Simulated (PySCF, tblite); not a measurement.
**C₄H₉BS₂: geometry, infrared bands and NMR shifts**

Wanted: the infrared bands and NMR shifts of C₄H₉BS₂ (`C[C@@H]1SBS[C@H]1C`), by calculation.

Programs: tblite 0.8.0 and PySCF 2.14.0, with density-fitted response routines of our own. Each step states its level of theory. These are calculated values for one molecule in the gas phase, unless marked as measured. Atoms count from 0, in the outputs and in this text.

**1. The molecule as given**

16 atoms, charge 0, multiplicity 1; geometry from: force field or distance geometry start.

Bonds of the start (Å): C0–C1 1.53, C1–S2 1.82, S2–B3 1.91, B3–S4 1.90, S4–C5 1.82, C5–C6 1.49, C5–C1 1.50, C0–H7 1.13, C0–H8 1.12, C0–H9 1.10, C1–H10 1.10, B3–H11 1.19, C5–H12 1.12, C6–H13 1.12, C6–H14 1.09, C6–H15 1.11.

**2. Relaxing the molecule with GFN2-xTB**

Job settings and geometry (Å):

```
{"job": {"kind": "relax", "xc": "GFN2-xTB", "basis": "xTB"}, "charge": 0, "multiplicity": 1}
C      1.769400    -0.616800     0.374100
C      0.683600     0.077100    -0.454800
S      1.143200     1.841300    -0.403100
B     -0.563100     2.701300    -0.397600
S     -1.712000     1.212000    -0.689900
C     -0.690000    -0.052400     0.126900
C     -1.363200    -1.359400    -0.089000
H      1.959000    -0.005600     1.300400
H      2.706400    -0.537900    -0.225800
H      1.543000    -1.671000     0.588800
H      0.767800    -0.279000    -1.497000
H     -0.832800     3.457100     0.486100
H     -0.637000     0.243700     1.209100
H     -1.889700    -1.610600     0.867000
H     -0.709900    -2.180500    -0.381600
H     -2.182200    -1.210300    -0.825100
```

Run with:

```sh
$ OMP_NUM_THREADS=1 python probes_run.py task.json out
```

The driver reads the jobs from task.json and runs them one after another.

Output:

```text
step      E/eV     max force
  0    -568.21488    3.195
  1    -568.57138    2.490
  2    -568.88868    1.177
  3    -568.98636    0.893
  4    -569.09769    0.740
  5    -569.13672    0.653
  6    -569.17316    0.444
  7    -569.20264    0.482
  8    -569.24599    0.671
  9    -569.28711    0.673
 10    -569.32876    0.523
 11    -569.36820    0.606
 12    -569.40895    0.579
 13    -569.44407    0.479
 14    -569.46713    0.366
 15    -569.48162    0.273
 16    -569.49471    0.294
 17    -569.50881    0.335
 18    -569.52286    0.419
 19    -569.53494    0.266
 20    -569.54663    0.292
 21    -569.55962    0.266
 22    -569.57033    0.286
 23    -569.57989    0.193
 24    -569.58608    0.186
 25    -569.59030    0.160
 26    -569.59383    0.142
 27    -569.59725    0.131
 28    -569.60039    0.119
 29    -569.60280    0.103
 30    -569.60450    0.103
 31    -569.60580    0.087
 32    -569.60694    0.089
 33    -569.60828    0.116
 34    -569.61023    0.161
 35    -569.61305    0.194
 36    -569.61632    0.126
 37    -569.61919    0.121
 38    -569.62175    0.128
 39    -569.62475    0.179
 40    -569.62864    0.180
 41    -569.63249    0.177
 42    -569.63568    0.153
 43    -569.63786    0.166
 44    -569.63976    0.163
 45    -569.64150    0.105
 46    -569.64347    0.090
 47    -569.64432    0.097
 48    -569.64582    0.143
 49    -569.64745    0.145
 50    -569.64935    0.112
 51    -569.65062    0.070
 52    -569.65145    0.064
 53    -569.65212    0.090
 54    -569.65300    0.117
 55    -569.65412    0.105
 56    -569.65526    0.061
 57    -569.65572    0.057
 58    -569.65635    0.049
 59    -569.65680    0.048
 60    -569.65716    0.039
 61    -569.65740    0.035
 62    -569.65762    0.034
 63    -569.65783    0.029
 64    -569.65801    0.033
 65    -569.65815    0.032
 66    -569.65828    0.032
 67    -569.65843    0.039
 68    -569.65860    0.038
 69    -569.65879    0.041
 70    -569.65902    0.038
 71    -569.65927    0.047
 72    -569.65955    0.049
 73    -569.65982    0.040
 74    -569.66012    0.054
 75    -569.66043    0.046
 76    -569.66075    0.054
 77    -569.66100    0.045
 78    -569.66116    0.027
 79    -569.66126    0.030
 80    -569.66137    0.031
 81    -569.66149    0.038
 82    -569.66161    0.029
 83    -569.66170    0.021
 84    -569.66181    0.035
 85    -569.66196    0.052
 86    -569.66215    0.051
 87    -569.66229    0.028
 88    -569.66236    0.017
 89    -569.66240    0.015
 90    -569.66244    0.020
 91    -569.66248    0.018
 92    -569.66251    0.011
 93    -569.66253    0.011
 94    -569.66254    0.010
 95    -569.66257    0.016
 96    -569.66261    0.020
 97    -569.66266    0.017
 98    -569.66271    0.017
 99    -569.66276    0.019
100    -569.66283    0.024
101    -569.66293    0.025
102    -569.66308    0.029
103    -569.66322    0.028
104    -569.66336    0.030
105    -569.66350    0.027
106    -569.66361    0.023
107    -569.66367    0.017
108    -569.66369    0.007
```

The steps of the relaxation: (not every step is listed)

```
step  energy from step 0 (eV)  largest force (eV/Å)
   0                   0.0000                3.1946
   1                  -0.3565                2.4895
   2                  -0.6738                1.1771
   3                  -0.7715                0.8926
   4                  -0.8828                0.7397
   5                  -0.9218                0.6533
   6                  -0.9583                0.4441
   7                  -0.9878                0.4816
   8                  -1.0311                0.6713
  17                  -1.2939                0.3349
  26                  -1.3790                0.1417
  35                  -1.3982                0.1944
  44                  -1.4249                0.1631
  53                  -1.4372                0.0895
  62                  -1.4427                0.0336
  71                  -1.4444                0.0467
  80                  -1.4465                0.0309
  89                  -1.4475                0.0146
  98                  -1.4478                0.0168
 103                  -1.4483                0.0279
 104                  -1.4485                0.0300
 105                  -1.4486                0.0271
 106                  -1.4487                0.0227
 107                  -1.4488                0.0171
 108                  -1.4488                0.0073
```

Distances of close pairs at the start and the end, largest changes first:

```
  bond  before (Å)  after (Å)  change (Å)
 S2–B3       1.911      1.770      -0.140
 B3–S4       1.904      1.770      -0.133
 C0–H7       1.126      1.088      -0.038
 S4–C5       1.819      1.856      +0.036
 C5–C6       1.486      1.519      +0.033
C6–H13       1.120      1.087      -0.033
 C1–S2       1.824      1.856      +0.032
B3–H11       1.194      1.162      -0.032
```

The final coordinates are the input of the step that follows.

**3. Infrared spectrum with GFN2-xTB**

Job settings and geometry (Å):

```
{"job": {"kind": "ir", "xc": "GFN2-xTB", "basis": "xTB"}, "charge": 0, "multiplicity": 1}
C      1.781646    -0.643189     0.267786
C      0.655364     0.163869    -0.355681
S      1.095921     1.966263    -0.316544
B     -0.565580     2.574374    -0.254390
S     -1.825760     1.354999    -0.011717
C     -0.678428    -0.059731     0.343885
C     -1.342733    -1.361565    -0.071458
H      1.901254    -0.380705     1.316623
H      2.714678    -0.432197    -0.247753
H      1.574659    -1.708336     0.191430
H      0.560911    -0.082021    -1.418724
H     -0.812389     3.704182    -0.366716
H     -0.534216    -0.040424     1.429354
H     -2.296526    -1.466774     0.438820
H     -0.713146    -2.209864     0.187997
H     -1.523252    -1.369936    -1.144323
```

Output:

```text
mode    cm-1     km/mol
  1      57.4      0.01
  2     190.3      5.82
  3     201.0      0.24
  4     207.9      0.45
  5     264.0      0.47
  6     302.5      0.53
  7     332.7      3.78
  8     385.4      0.55
  9     395.9      0.68
 10     443.2      0.41
 11     666.0     63.81
 12     676.9      1.51
 13     699.3      0.97
 14     739.9      6.28
 15     795.5     27.83
 16     894.6      0.02
 17     977.1    105.18
 18     983.2     37.83
 19    1028.0      4.84
 20    1058.5     15.43
 21    1093.5      1.89
 22    1095.0      0.83
 23    1149.2      1.24
 24    1196.6      7.32
 25    1237.3     19.88
 26    1262.0      0.35
 27    1324.0      0.12
 28    1403.1      9.73
 29    1410.3      8.57
 30    1477.5      0.02
 31    1482.1     11.44
 32    1488.8      4.25
 33    1494.1      4.60
 34    2728.2     69.26
 35    2921.7      0.02
 36    2927.7     33.88
 37    3026.9      3.43
 38    3031.2     44.66
 39    3034.9      6.28
 40    3037.4     26.96
 41    3050.0      2.93
 42    3051.9     12.25
```

The strongest bands and the atoms that carry them (share of the mass-weighted mode):

```
cm⁻¹  km/mol               atoms
 666    63.8   H11 76 %, B3 22 %
 796    27.8   H11 43 %, B3 36 %
 977   105.2   H11 32 %, B3 27 %
 983    37.8   H11 18 %, B3 15 %
2728    69.3            H11 92 %
2928    33.9  H12 47 %, H10 45 %
3031    44.7   H9 52 %, H14 38 %
3037    27.0             H7 81 %
```

**4. Shielding tensors: PBE0/pcSseg-1**

Settings changed since step 3:

```diff
@@ -1,2 +1,2 @@
-{"job": {"kind": "ir", "xc": "GFN2-xTB", "basis": "xTB"}, "charge": 0, "multiplicity": 1}
+{"job": {"kind": "nmr", "xc": "PBE0", "basis": "pcSseg-1"}, "charge": 0, "multiplicity": 1}
 C      1.781646    -0.643189     0.267786
```

Method: GIAO PBE0/pcSseg-1 NMR shielding, non-relativistic, gas phase.

Output:

```text
coarse grid: 14264 points
cycle   1  E = -978.5027745951  dE =  7.927e-01  |g| = 3.197e-01  |ddm| = 3.635e+00
cycle   2  E = -978.5090421897  dE = -6.268e-03  |g| = 3.066e-01  |ddm| = 6.314e-01
cycle   3  E = -978.5324685737  dE = -2.343e-02  |g| = 3.525e-02  |ddm| = 2.656e-01
cycle   4  E = -978.5326631323  dE = -1.946e-04  |g| = 2.224e-02  |ddm| = 5.686e-02
cycle   5  E = -978.5327802567  dE = -1.171e-04  |g| = 5.422e-03  |ddm| = 2.801e-02
cycle   6  E = -978.5327884213  dE = -8.165e-06  |g| = 1.869e-03  |ddm| = 1.012e-02
final grid: 127880 points
cycle   7  E = -978.5778660391  dE = -3.462e-05  |g| = 1.245e-02  |ddm| = 3.376e-02
cycle   8  E = -978.5778289271  dE =  3.711e-05  |g| = 1.722e-02  |ddm| = 2.882e-02
cycle   9  E = -978.5779043963  dE = -7.547e-05  |g| = 1.731e-03  |ddm| = 1.863e-02
cycle  10  E = -978.5779051682  dE = -7.719e-07  |g| = 2.557e-04  |ddm| = 2.083e-03
cycle  11  E = -978.5779051851  dE = -1.685e-08  |g| = 7.449e-05  |ddm| = 3.197e-04
cycle  12  E = -978.5779051864  dE = -1.311e-09  |g| = 3.256e-05  |ddm| = 1.114e-04
cycle  13  E = -978.5779051867  dE = -3.085e-10  |g| = 3.431e-06  |ddm| = 3.825e-05
converged SCF energy = -978.5779051867

GIAO shielding tensors (ppm)
atom      isotropic    diamagn.    paramagn.     s11        s22        s33       span
  0 C      165.823     247.184     -81.361    150.538    161.195    185.736     35.198
  1 C      123.829     251.895    -128.065     79.815    139.299    152.374     72.560
  2 S      341.707    1058.306    -716.599    247.270    290.071    487.781    240.511
  3 B       43.099     196.472    -153.374     -6.368     19.141    116.523    122.891
  4 S      341.817    1058.305    -716.488    247.596    290.589    487.267    239.671
  5 C      123.790     251.912    -128.122     79.710    139.347    152.312     72.603
  6 C      165.789     247.188     -81.399    150.522    161.183    185.661     35.140
  7 H       30.486      30.539      -0.053     26.903     28.703     35.854      8.951
  8 H       29.877      29.579       0.298     24.517     27.772     37.340     12.823
  9 H       30.248      30.612      -0.364     24.728     29.058     36.957     12.230
 10 H       28.351      33.543      -5.191     25.390     27.974     31.691      6.301
 11 H       25.231      28.300      -3.069     24.957     25.279     25.458      0.501
 12 H       28.349      33.550      -5.201     25.380     27.980     31.686      6.306
 13 H       29.873      29.575       0.298     24.526     27.756     37.337     12.811
 14 H       30.247      30.616      -0.369     24.719     29.074     36.947     12.228
 15 H       30.476      30.530      -0.054     26.887     28.698     35.842      8.955
```

It took 24 s on 1 thread of Arm Neoverse V2, shared host; peak memory 0.87 GiB.

The references, computed at this level on geometries of the same kind, shield at (ppm): ¹H TMS 31.72, ¹³C TMS 186.9, ¹¹B BF3·OEt2 100.1, ³³S CS2 504. Their shielding less the atom's gives the shift. The references are single molecules in the gas phase. Atoms listed in one row are averaged.

```
                    atoms                                              environment  σ (ppm)  δ (ppm)  δ scaled to CDCl3
                   C1, C5                                       sp3 CH bonded to S    123.8     63.1               55.3
                   C0, C6                                            methyl carbon    165.8     21.1               18.7
                      H11  hydrogen on a boron bonded to 2 S, in a 5-membered ring    25.23     6.49                  –
                 H10, H12                        hydrogen on an sp3 CH bonded to S    28.35     3.37               3.28
H7, H8, H9, H13, H14, H15                              hydrogen on a methyl carbon    30.20     1.52               1.53
                   S2, S4              sulfur bonded to C, B, in a 5-membered ring      342      162                  –
                       B3             boron bonded to 2 S, H, in a 5-membered ring     43.1     57.0                  –
```

The scaled column applies a straight-line fit of computed shieldings to shifts measured in CDCl3, with any fitted terms for Cl, Br or S neighbours (root-mean-square error 0.16 ppm for H, 1.9 ppm for C).

The run also stored atomic charges by several schemes (e):

```
 atoms  Mulliken    IAO  Hirshfeld  ESP fit
C0, C6     -0.18  -0.42      -0.12    -0.51
C1, C5     -0.39  -0.17      -0.02     0.15
S2, S4     -0.07   0.09      -0.02    -0.23
    B3      0.13  -0.25       0.03     0.04
```

Mayer bond orders: C0–C1 1.01, C1–S2 1.00, S2–B3 1.20, B3–S4 1.20, S4–C5 1.00, C5–C6 1.01, C5–C1 0.93.

Ring of atoms C1, S2, B3, S4, C5: NICS(0) -5.3, NICS(1) -3.9, NICS(1)zz 0.6 ppm (means of both faces).

**5. What came out**

| quantity | value |
| --- | --- |
| strongest single infrared mode (GFN2-xTB) | 977 cm⁻¹, 105 km/mol |
| zero-point energy (GFN2-xTB) | 78.9 kcal/mol |
| ¹³C shifts against TMS (PBE0/pcSseg-1, means over atoms taken as alike) | 63.1, 21.1 ppm |
| ¹H shifts against TMS (PBE0/pcSseg-1, means over atoms taken as alike) | 6.49, 3.37, 1.52 ppm |
| ³³S shifts against CS2 (PBE0/pcSseg-1, means over atoms taken as alike) | 162 ppm |
| ¹¹B shifts against BF3·OEt2 (PBE0/pcSseg-1) | 57.0 ppm |

What this shows: Relaxing lowered the energy by 1.449 eV in 108 steps; the close pair that moved most is S2–B3, from 1.911 to 1.770 Å. No mode is imaginary among the 42: a minimum at this level. The strongest single mode, at 977 cm⁻¹, is spread over many atoms; the largest shares are those of H11, B3. Unscaled tight-binding wavenumbers are off by several per cent, some by more. Its intensities can rank the bands wrongly. At PBE0/pcSseg-1: Shielding is most anisotropic at S2, S4 (span 240 ppm, paramagnetic term -717 ppm).
